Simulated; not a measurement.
**CsCaMo3 (element-swapped structure): how the settings move a single-point run**

Aim: see which settings change the result for CsCaMo3 (element-swapped structure), by how much, and at what cost.

Computed with an electronic-structure code (reference: DFT PBE, plane waves, PAW, scalar-relativistic, no spin polarisation, unless a step's input says otherwise).

### Step 1. The system as given

It takes space group Pm-3m (No. 221, cubic). The conventional cell has a = 5.033 Å, b = 5.033 Å, c = 5.033 Å, α = 90.00°, β = 90.00°, γ = 90.00°. Cs (site symmetry m-3m) has 12 Mo at 3.56 Å as nearest neighbours. Around Ca (site symmetry m-3m) lie 6 Mo at 2.52 Å. Mo (site symmetry 4/mmm) has 2 Ca at 2.52 Å as nearest neighbours.

Structure file:

```
Cs Ca Mo
1.0
     5.03256    0.00000    0.00000
     0.00000    5.03256    0.00000
     0.00000    0.00000    5.03256
Cs Ca Mo
1 1 3
Direct
  0.00000 0.00000 0.00000
  0.50000 0.50000 0.50000
  0.00000 0.50000 0.50000
  0.50000 0.00000 0.50000
  0.50000 0.50000 0.00000
```

### Step 2. Reference

input.yaml reads:

```yaml
crystal:
  lattice:
    - [5.032555, 0.0, 0.0]
    - [0.0, 5.032555, 0.0]
    - [0.0, 0.0, 5.032555]
  atoms:
    - { symbol: Cs, position: [0.0, 0.0, 0.0] }
    - { symbol: Ca, position: [0.5, 0.5, 0.5] }
    - { symbol: Mo, position: [0.0, 0.5, 0.5] }
    - { symbol: Mo, position: [0.5, 0.0, 0.5] }
    - { symbol: Mo, position: [0.5, 0.5, 0.0] }
  symmetry: { tolerance: 0.0003 }
kpoints:
  mp_grid: { grid: [4, 4, 4], shift: [0, 0, 0] }
magnetization:
  spin_polarized: false
scf:
  occupations: { method: fermi_dirac }
hamiltonian:
  pseudopotentials: { kind: paw }
  xc: pbe
basis:
  ecutwfc: 420
output:
  forces: true
  stress: true
  eigenvalues: true
```

The run is started by

```sh
$ dft run input.yaml --threads 1 --pin off --max-ram 2560MiB --backend cpu --events-out ev --progress --plain --runs-dir out
```

Output, shortened:

```text
Warning: RAYON_NUM_THREADS=1 ignored (pool sized by the plan → 1); use --threads N
[...]
Pseudopotentials: kind: paw
Pseudopotential: Cs, paw, valence charge 9, recommended cutoff 420 eV (normal), Cs.paw
Pseudopotential: Ca, paw, valence charge 10, recommended cutoff 420 eV (normal), Ca.paw
Pseudopotential: Mo, paw, valence charge 14, recommended cutoff 420 eV (normal), Mo.paw
Functional definition: PBE
[...]
Crystal: 5 atoms, lattice volume = 127.458 Å³
Basis set: ecut = 420 eV, 2517 PW (Γ), exchange–correlation on 72×72×72 points (8 copies of the dense FFT grid, shifted against one another)
Bands: 37, of which v1, the nominal top of the filled ones, is band 31 counted from 1 (30 counted from 0)
Symmetry: 48 space group operations
Space group: Pm-3m (ITA 221), of the structure as read, at distance tolerance 1.5e-3 Å
k-points: 10 of 64
[...]
SCF iter   1: F=—  HF=-22340.503187 eV  |F-HF|=—  |Δ(HF+E_count)|=         —  Δρ=1.56e-2  dr2=1.68e-1  ethr=1.77e-3  ⟨swp⟩=7.6  Hψ=3145  notcnv=0  defer=7
[...]
SCF iter   8: F=-22340.470484 eV  HF=-22340.470484 eV  |F-HF|=3.06e-10  |Δ(HF+E_count)|=   7.35e-9  Δρ=2.64e-6  dr2=7.05e-9  ethr=1.64e-10  ⟨swp⟩=7.6  Hψ=1545  notcnv=0
[...]
SCF converged after 8 iterations
Free energy (F): -22340.470484 eV
[...]
E sigma→0 (E₀):  -22340.279047 eV
Entropy (-TS):   -0.382874 eV (-76.575 meV/atom)
Fermi energy:    11.093399 eV
[...]
--- Forces (eV/Å), atoms counted from 1 ---
  atom   1  Cs    -0.00000000    -0.00000000    -0.00000000
  atom   2  Ca     0.00000000     0.00000000    -0.00000000
  atom   3  Mo     0.00000000    -0.00000000    -0.00000000
  atom   4  Mo     0.00000000    -0.00000000    -0.00000000
  atom   5  Mo    -0.00000000    -0.00000000     0.00000000
[...]
--- Stress (GPa, compression-positive) ---
        0.772297       0.000000       0.000000
       -0.000000       0.772297       0.000000
       -0.000000       0.000000       0.772297
  P = ⅓ Tr σ = 0.7723 GPa (7.723 kbar)
--- Band table (eV; the first three rows and the last of 10) ---
[...]
```

Run time: 3.3 s. Hardware: 1 thread of Arm Neoverse V2, shared host; peak memory 0.39 GiB.

### Step 3. Variant: dr2_threshold 1.0e-08, ecutrho_ratio 6

Edit input.yaml of step 2 so:

```diff
@@ -18,2 +18,3 @@
   occupations: { method: fermi_dirac }
+  convergence: { dr2_threshold: 1.0e-08 }
 hamiltonian:
@@ -23,2 +24,3 @@
   ecutwfc: 420
+  ecutrho_ratio: 6
 output:
@@ -27 +29,5 @@
   eigenvalues: true
+  write_density: true
+  write_potential: true
+  elf: true
+  volumetric_format: npy
```

The run is started by

```sh
$ dft run input.yaml --threads 1 --pin off --max-ram 2560MiB --backend cpu --events-out ev --progress --plain --runs-dir out
```

Output, shortened:

```text
Warning: output.stress: scf.convergence.dr2_threshold = 1e-8 eV is looser than the 5e-10 eV advised for a printed stress (1e-10 eV for each atom of the cell: 5). What an SCF threshold leaves in a stress goes as its square root, and in the free energy as the threshold itself, and one [...]
Warning: RAYON_NUM_THREADS=1 ignored (pool sized by the plan → 1); use --threads N
[...]
[... 5 set-up lines as earlier in the session ...]
[...]
Crystal: 5 atoms, lattice volume = 127.458 Å³
Basis set: ecut = 420 eV, 2517 PW (Γ), exchange–correlation on 90×90×90 points (8 copies of the dense FFT grid, shifted against one another)
Bands: 37, of which v1, the nominal top of the filled ones, is band 31 counted from 1 (30 counted from 0)
[... 2 set-up lines as earlier in the session ...]
k-points: 10 of 64
[...]
SCF iter   1: F=—  HF=-22340.503210 eV  |F-HF|=—  |Δ(HF+E_count)|=         —  Δρ=1.56e-2  dr2=1.68e-1  ethr=1.77e-3  ⟨swp⟩=7.6  Hψ=3145  notcnv=0  defer=7
[...]
SCF iter   8: F=-22340.470478 eV  HF=-22340.470478 eV  |F-HF|=2.18e-11  |Δ(HF+E_count)|=   4.51e-9  Δρ=2.72e-6  dr2=7.49e-9  ethr=1.64e-11  ⟨swp⟩=9.7  Hψ=2731  notcnv=0
[...]
SCF converged after 8 iterations
Free energy (F): -22340.470478 eV
[...]
E sigma→0 (E₀):  -22340.279041 eV
Entropy (-TS):   -0.382874 eV (-76.575 meV/atom)
Fermi energy:    11.093398 eV
[...]
--- Forces (eV/Å), atoms counted from 1 ---
  atom   1  Cs    -0.00000000     0.00000000     0.00000000
  atom   2  Ca     0.00000000    -0.00000000     0.00000000
  atom   3  Mo     0.00000000    -0.00000000    -0.00000000
  atom   4  Mo    -0.00000000    -0.00000000     0.00000000
  atom   5  Mo     0.00000000    -0.00000000     0.00000000
[...]
--- Stress (GPa, compression-positive) ---
        0.772286      -0.000000       0.000000
        0.000000       0.772286       0.000000
        0.000000       0.000000       0.772286
  P = ⅓ Tr σ = 0.7723 GPa (7.723 kbar)
--- Band table (eV; the first three rows and the last of 10) ---
[...]
```

Run time: 4.5 s. Hardware: 1 thread of Arm Neoverse V2, shared host; peak memory 0.42 GiB.

Changing the convergence setting and numerical grids leaves the energy as it was (0.0 meV/atom).

### Step 4. Changing settings: mp_grid.shift [0.5, 0.5, 0.5], occupations.width 0.01

Edit input.yaml of step 2 so:

```diff
@@ -13,3 +13,3 @@
 kpoints:
-  mp_grid: { grid: [4, 4, 4], shift: [0, 0, 0] }
+  mp_grid: { grid: [4, 4, 4], shift: [0.5, 0.5, 0.5] }
 magnetization:
@@ -17,3 +17,3 @@
 scf:
-  occupations: { method: fermi_dirac }
+  occupations: { method: fermi_dirac, width: 0.01 }
 hamiltonian:
```

The run is started by

```sh
$ dft run input.yaml --threads 1 --pin off --max-ram 2560MiB --backend cpu --events-out ev --progress --plain --runs-dir out
```

Output:

```text
Warning: RAYON_NUM_THREADS=1 ignored (pool sized by the plan → 1); use --threads N
Engine: dft, aarch64-unknown-linux-gnu
[... 5 set-up lines as earlier in the session ...]
  parameter kappa = 0.804
  parameter beta = 0.06672455060314922
  exchange = pbe_x(kappa = kappa, mu = beta*pi^2/3)
  correlation = pbe_c(beta = beta)
Crystal: 5 atoms, lattice volume = 127.458 Å³
Basis set: ecut = 420 eV, 2517 PW (Γ), exchange–correlation on 72×72×72 points (8 copies of the dense FFT grid, shifted against one another)
Bands: 37, of which v1, the nominal top of the filled ones, is band 31 counted from 1 (30 counted from 0)
[... 2 set-up lines as earlier in the session ...]
k-points: 4 of 64
Non-local potential: Cs, projectors of the file, l = 0: 3, l = 1: 2, l = 2: 2, l = 3: 2
Non-local potential: Ca, projectors of the file, l = 0: 3, l = 1: 2, l = 2: 2
Non-local potential: Mo, projectors of the file, l = 0: 3, l = 1: 2, l = 2: 2, l = 3: 1
PAW form: soft (Blöchl's): semilocal exchange-correlation on the pseudo side does not see the compensation charge
PAW one-centre angular grid: Cs, 194 points (default); XC on 64 Gauss nodes
PAW one-centre angular grid: Ca, 110 points (default); XC on 64 Gauss nodes
PAW one-centre angular grid: Mo, 590 points (default); XC on 64 Gauss nodes
Initial density: superposition of atomic densities (neutral atoms: chi_scale 0, normalization atom), corrected by the library's trained network
Initial wavefunctions: pseudopotential atomic-orbital guess
Functional: x = pbe(κ = 0.804, μ = 0.2195149727645171), c = pbe(β = 0.06672455060314922)
SCF iter   1: F=—  HF=-22340.215455 eV  |F-HF|=—  |Δ(HF+E_count)|=         —  Δρ=1.09e-2  dr2=9.29e-2  ethr=1.77e-3  ⟨swp⟩=6.8  Hψ=587  notcnv=0
preconditioner: auto → Resta (q_TF=auto, 2.413 Å⁻¹)  ε∞=28.0  [insulator: Δε(μ)=0.037 eV  Ē_g=3.291 eV  σ=0.010 eV  W_gap=0.66  n_scr=26 (ndim 8)  ℏωp=17.1 eV  f_vac=0.000  D(μ)=26.43/eV (n_scr^D=484)  ε∞_Penn≈28.0]
SCF iter   2: F=—  HF=-22340.199595 eV  |F-HF|=—  |Δ(HF+E_count)|=   1.59e-2  Δρ=5.18e-3  dr2=1.71e-2  ethr=1.52e-4  ⟨swp⟩=2.0  Hψ=261  notcnv=0  defer=1
SCF iter   3: F=—  HF=-22340.197931 eV  |F-HF|=—  |Δ(HF+E_count)|=   1.66e-3  Δρ=1.19e-3  dr2=1.38e-3  ethr=2.81e-5  ⟨swp⟩=2.0  Hψ=252  notcnv=0  defer=1
SCF iter   4: F=—  HF=-22340.198035 eV  |F-HF|=—  |Δ(HF+E_count)|=   1.03e-4  Δρ=5.46e-4  dr2=2.70e-4  ethr=2.26e-6  ⟨swp⟩=2.2  Hψ=206  notcnv=0  defer=1
SCF iter   5: F=—  HF=-22340.198046 eV  |F-HF|=—  |Δ(HF+E_count)|=   1.14e-5  Δρ=1.15e-4  dr2=1.60e-5  ethr=4.43e-7  ⟨swp⟩=2.0  Hψ=199  notcnv=0  defer=1
SCF iter   6: F=—  HF=-22340.198076 eV  |F-HF|=—  |Δ(HF+E_count)|=   2.99e-5  Δρ=3.31e-5  dr2=1.69e-6  ethr=2.62e-8  ⟨swp⟩=2.0  Hψ=246  notcnv=0  defer=1
SCF iter   7: F=—  HF=-22340.198076 eV  |F-HF|=—  |Δ(HF+E_count)|=   3.48e-7  Δρ=1.13e-5  dr2=1.47e-7  ethr=2.76e-9  ⟨swp⟩=2.0  Hψ=181  notcnv=0  defer=1
SCF iter   8: F=-22340.198076 eV  HF=-22340.198076 eV  |F-HF|=2.02e-9  |Δ(HF+E_count)|=   3.78e-8  Δρ=2.85e-6  dr2=6.39e-9  ethr=1.64e-10  ⟨swp⟩=5.2  Hψ=486  notcnv=0
SCF 1 converged in 8 iterations: F = -22340.198076 eV  dr2 = 6.39e-9
SCF converged after 8 iterations
Free energy (F): -22340.198076 eV
Harris-Foulkes:  -22340.198076 eV  (|F-HF|=2.02e-9)
Internal energy: -22340.188965 eV  (E = F + TS)
E sigma→0 (E₀):  -22340.193521 eV
Entropy (-TS):   -0.009111 eV (-1.822 meV/atom)
Fermi energy:    11.151702 eV
--- Per-component energies (eV) ---
  E_band       = -627.605354
  E_kinetic    = 1748.990769
  E_local      = -4954.930766  (includes V_loc(G=0)·N_el)
  E_nonlocal   = 538.195884
  E_hartree    = 1768.897776
  E_xc         = -854.651701
  E_vxc        = -975.001793  (∫ρ·V_xc dr)
  E_paw        = -15533.286239  (= ΣΔE_a)
  E_vpaw       = -522.655375  (= ΣTr[D̂ρ^β])
  E_aug_tail   = 0.000127  (compensation charges beyond the density's cutoff)
  E_ewald      = -5053.404814
  E_smearing   = -0.009111  (= −TS)
  E_closure    = -0.000000  (closes the sum)
  Σ components = -22340.198076   (vs F -22340.198076, Δ=0.00e0)
--- Forces (eV/Å), atoms counted from 1 ---
  atom   1  Cs    -0.00000000     0.00000000    -0.00000000
  atom   2  Ca     0.00000000     0.00000000     0.00000000
  atom   3  Mo     0.00000000     0.00000000    -0.00000000
  atom   4  Mo     0.00000000    -0.00000000    -0.00000000
  atom   5  Mo    -0.00000000     0.00000000     0.00000000
  max |Σ_I F_I| component: 8.53e-29 eV/Å
--- Stress (GPa, compression-positive) ---
       -0.085639      -0.000000       0.000000
        0.000000      -0.085639       0.000000
        0.000000       0.000000      -0.085639
  P = ⅓ Tr σ = -0.0856 GPa (-0.856 kbar)
--- Band table (eV) ---
  k-point 0: bands = ["-49.6463", "-49.6353", "-49.6353", "-27.6532", "-23.7984", "-23.7982", "-23.7982", "-23.7622", "-23.7622", "-23.7545", "-23.7023", "-23.7023", "-23.6883", "-9.9924", "-8.8701", "-8.8701", "-8.8698", "2.8796", "2.9485", "2.9485", "7.9387", "8.7617", "8.7617", "8.7963", "9.4434", "9.4434", "10.1748", "10.2575", "10.2575", "11.0151", "11.1662", "11.1662", "11.8525", "11.8525", "12.0554", "12.4831", "13.5369"]
  k-point 1: bands = ["-49.6436", "-49.6379", "-49.6353", "-27.6935", "-23.7895", "-23.7862", "-23.7818", "-23.7717", "-23.7568", "-23.7496", "-23.7100", "-23.7075", "-23.6321", "-9.9831", "-9.0403", "-8.8766", "-8.8764", "2.6461", "2.8999", "2.9319", "8.8277", "8.9444", "9.4179", "9.4492", "9.7666", "10.0770", "10.2720", "10.3034", "10.7186", "10.7867", "10.9081", "11.1238", "11.4255", "11.4336", "11.6888", "11.9373", "12.2515"]
  k-point 2: bands = ["-49.6414", "-49.6382", "-49.6371", "-27.7332", "-23.7973", "-23.7821", "-23.7791", "-23.7593", "-23.7536", "-23.7348", "-23.7208", "-23.6806", "-23.5961", "-9.9761", "-9.0480", "-9.0478", "-8.8829", "2.7000", "2.7427", "2.9142", "9.1918", "9.3797", "9.6220", "9.7097", "10.1436", "10.2443", "10.3819", "10.5382", "10.6143", "10.9968", "11.1633", "11.1881", "11.3662", "11.3920", "11.5372", "11.8815", "11.9652"]
  k-point 3: bands = ["-49.6401", "-49.6382", "-49.6382", "-27.7722", "-23.7980", "-23.7963", "-23.7963", "-23.7360", "-23.7360", "-23.7337", "-23.6821", "-23.6821", "-23.5619", "-9.9728", "-9.0548", "-9.0546", "-9.0546", "2.7573", "2.8071", "2.8071", "9.0455", "9.2300", "9.2300", "9.9484", "10.3266", "10.3266", "10.6698", "11.2553", "11.2704", "11.2704", "11.3518", "11.3518", "11.3848", "11.4902", "11.4902", "12.3834", "12.6051"]
```

Wall time 1.4 s (1 thread of Arm Neoverse V2, shared host); peak memory 0.35 GiB.

Changing the k-point mesh and smearing moves the energy by +17.1 meV/atom (σ→0 values), and the pressure goes from 0.8 to -0.1 GPa. More than one kind of setting changed, and this run alone doesn't tell their shares apart. Cost: 1.4 s against 3.3 s.

### Step 5. Changing settings: mp_grid.grid [6, 6, 6], accuracy high

Edit input.yaml of step 2 so:

```diff
@@ -13,3 +13,3 @@
 kpoints:
-  mp_grid: { grid: [4, 4, 4], shift: [0, 0, 0] }
+  mp_grid: { grid: [6, 6, 6], shift: [0, 0, 0] }
 magnetization:
@@ -27 +27,6 @@
   eigenvalues: true
+  write_density: true
+  write_potential: true
+  elf: true
+  volumetric_format: npy
+accuracy: high
```

The run is started by

```sh
$ dft run input.yaml --threads 1 --pin off --max-ram 2560MiB --backend cpu --events-out ev --progress --plain --runs-dir out
```

Output, shortened:

```text
Warning: RAYON_NUM_THREADS=1 ignored (pool sized by the plan → 1); use --threads N
[...]
[... 5 set-up lines as earlier in the session ...]
[...]
Crystal: 5 atoms, lattice volume = 127.458 Å³
Basis set: ecut = 420 eV, 2517 PW (Γ), exchange–correlation on 80×80×80 points (8 copies of the dense FFT grid, shifted against one another)
Bands: 37, of which v1, the nominal top of the filled ones, is band 31 counted from 1 (30 counted from 0)
[... 2 set-up lines as earlier in the session ...]
k-points: 20 of 216
[...]
SCF iter   1: F=—  HF=-22340.449417 eV  |F-HF|=—  |Δ(HF+E_count)|=         —  Δρ=1.06e-2  dr2=9.19e-2  ethr=1.77e-3  ⟨swp⟩=7.7  Hψ=6381  notcnv=0  defer=8
[...]
SCF iter  10: F=-22340.434544 eV  HF=-22340.434544 eV  |F-HF|=1.46e-11  |Δ(HF+E_count)|=  2.91e-11  Δρ=8.78e-8  dr2=2.43e-11  ethr=1.00e-12  ⟨swp⟩=5.1  Hψ=3301  notcnv=0
[...]
SCF converged after 10 iterations
Free energy (F): -22340.434544 eV
[...]
E sigma→0 (E₀):  -22340.223506 eV
Entropy (-TS):   -0.422077 eV (-84.415 meV/atom)
Fermi energy:    11.091423 eV
[...]
--- Forces (eV/Å), atoms counted from 1 ---
  atom   1  Cs    -0.00000000     0.00000000     0.00000000
  atom   2  Ca     0.00000000    -0.00000000     0.00000000
  atom   3  Mo     0.00000000     0.00000000     0.00000000
  atom   4  Mo     0.00000000    -0.00000000     0.00000000
  atom   5  Mo     0.00000000     0.00000000    -0.00000000
[...]
--- Stress (GPa, compression-positive) ---
        0.743628      -0.000000       0.000000
        0.000000       0.743628       0.000000
        0.000000       0.000000       0.743628
  P = ⅓ Tr σ = 0.7436 GPa (7.436 kbar)
--- Band table (eV; the first three rows and the last of 20) ---
[...]
```

Run time: 9.1 s. Hardware: 1 thread of Arm Neoverse V2, shared host; peak memory 0.42 GiB.

Changing the k-point mesh and accuracy level moves the energy by +7.2 meV/atom.

### Step 6. Changed: lower_state_search light, hubbard.sites [{species: Mo, l: d, u_eff: 5.0}], hubbard.double_counting fll

Edit input.yaml of step 2 so:

```diff
@@ -18,2 +18,3 @@
   occupations: { method: fermi_dirac }
+  lower_state_search: light
 hamiltonian:
@@ -21,2 +22,3 @@
   xc: pbe
+  hubbard: { sites: [{ species: Mo, l: d, u_eff: 5.0 }], double_counting: fll }
 basis:
```

The run is started by

```sh
$ dft run input.yaml --threads 1 --pin off --max-ram 2560MiB --backend cpu --events-out ev --progress --plain --runs-dir out
```

Output, shortened:

```text
Warning: RAYON_NUM_THREADS=1 ignored (pool sized by the plan → 1); use --threads N
Cs: projections on atomic orbitals take those of the free atom [Kr 4d10] 5s2 5p6 6s1, of charge +0.00 (hamiltonian.pseudopotentials.projection_atoms); the dataset's partial waves leave at most 8.5e-6 of an orbital's norm unspanned inside its sphere
Ca: projections on atomic orbitals take those of the free atom [Ne] 3s2 3p6 4s2, of charge +0.00 (hamiltonian.pseudopotentials.projection_atoms); the dataset's partial waves leave at most 2.9e-7 of an orbital's norm unspanned inside its sphere
Mo: projections on atomic orbitals take those of the free atom [Ar 3d10] 4s2 4p6 4d5 5s1, of charge +0.00 (hamiltonian.pseudopotentials.projection_atoms); the dataset's partial waves leave at most 6.0e-6 of an orbital's norm unspanned inside its sphere
[...]
[... 1 set-up line as earlier in the session ...]
[...]
SCF iter  37: F=-22326.328153 eV  HF=-22326.328153 eV  |F-HF|=2.68e-8  |Δ(HF+E_count)|=  2.91e-11  Δρ=5.05e-6  dr2=3.11e-8  ethr=5.10e-11  ⟨swp⟩=2.5  Hψ=1410  notcnv=0
[...]
SCF converged after 37 iterations
Free energy (F): -22326.328153 eV
[...]
E sigma→0 (E₀):  -22326.248303 eV
Entropy (-TS):   -0.159700 eV (-31.940 meV/atom)
Fermi energy:    10.916765 eV
[...]
--- Forces (eV/Å), atoms counted from 1 ---
  atom   1  Cs    -0.00000000    -0.00000000    -0.00000000
  atom   2  Ca     0.00000000     0.00000000     0.00000000
  atom   3  Mo     0.00000000     0.00000000     0.00000000
  atom   4  Mo     0.00000000    -0.00000000     0.00000000
  atom   5  Mo    -0.00000000     0.00000000    -0.00000000
[...]
--- Stress (GPa, compression-positive) ---
        7.795469      -0.000000      -0.000000
        0.000000       7.795469       0.000000
       -0.000000       0.000000       7.795469
  P = ⅓ Tr σ = 7.7955 GPa (77.955 kbar)
--- Band table (eV; the first three rows and the last of 10) ---
[...]
Occupation matrices written to <dir>
```

It took 27 s on 1 thread of Arm Neoverse V2, shared host; peak memory 0.47 GiB.

Changing the search for lower states and Hubbard U moves the energy by +2.83 eV/atom, and the pressure goes from 0.8 to 7.8 GPa. The U term adds an energy of its own, so the shift says nothing about which run is better. Cost: 37 SCF cycles against 8, 27 s against 3.3 s.

### Step 7. All runs together

```
                                                                                                      run     ending                                        energy change  pressure (GPa)  gap (eV)  force (eV/Å)  cycles   time
                                                                                                reference  converged                                                    0             0.8      0.00          0.00       8  3.3 s
                                                                1: dr2_threshold 1.0e-08, ecutrho_ratio 6  converged                                         0.0 meV/atom             0.8      0.00          0.00       8  4.5 s
                                                 2: mp_grid.shift [0.5, 0.5, 0.5], occupations.width 0.01  converged                                 +17.1 meV/atom (σ→0)            -0.1      0.00          0.00       8  1.4 s
                                                                 3: mp_grid.grid [6, 6, 6], accuracy high  converged                                        +7.2 meV/atom             0.7      0.00          0.00      10  9.1 s
4: lower_state_search light, hubbard.sites [{species: Mo, l: d, u_eff: 5.0}], hubbard.double_counting fll  converged  +2.83 eV/atom (U changed: no physical gain or loss)             7.8      0.00          0.00      37   27 s
```

Times don't compare one to one where runs were asked for different outputs or read a saved state (see the inputs); cycles may leave out searches for a lower state.

Residual by cycle in the longest SCF loop of each run; runs are numbered as in the table. The quantity is the density residual dr2, in eV.

```
cycle  reference   run 1   run 2   run 3   run 4
    1      0.168   0.168  0.0929  0.0919    95.5
    4     2.8e-4  2.8e-4  2.7e-4  2.2e-4   0.101
    8     7.1e-9  7.5e-9  6.4e-9  5.8e-9   0.032
   11          -       -       -       -  0.0351
   14          -       -       -       -  0.0263
   17          -       -       -       -  0.0285
   21          -       -       -       -  0.0318
   24          -       -       -       -  0.0401
   27          -       -       -       -  0.0389
   30          -       -       -       -  0.0212
   34          -       -       -       -  1.8e-5
   37          -       -       -       -  3.1e-8
```

What this shows: A changed U is a change of model: its shifts are not errors of convergence.

Caveats on the reference run: it is run without spin, though an odd electron count or open d shells could carry moments; its mesh is coarse for a cell with so small a gap or none; the structure is made up and not relaxed.
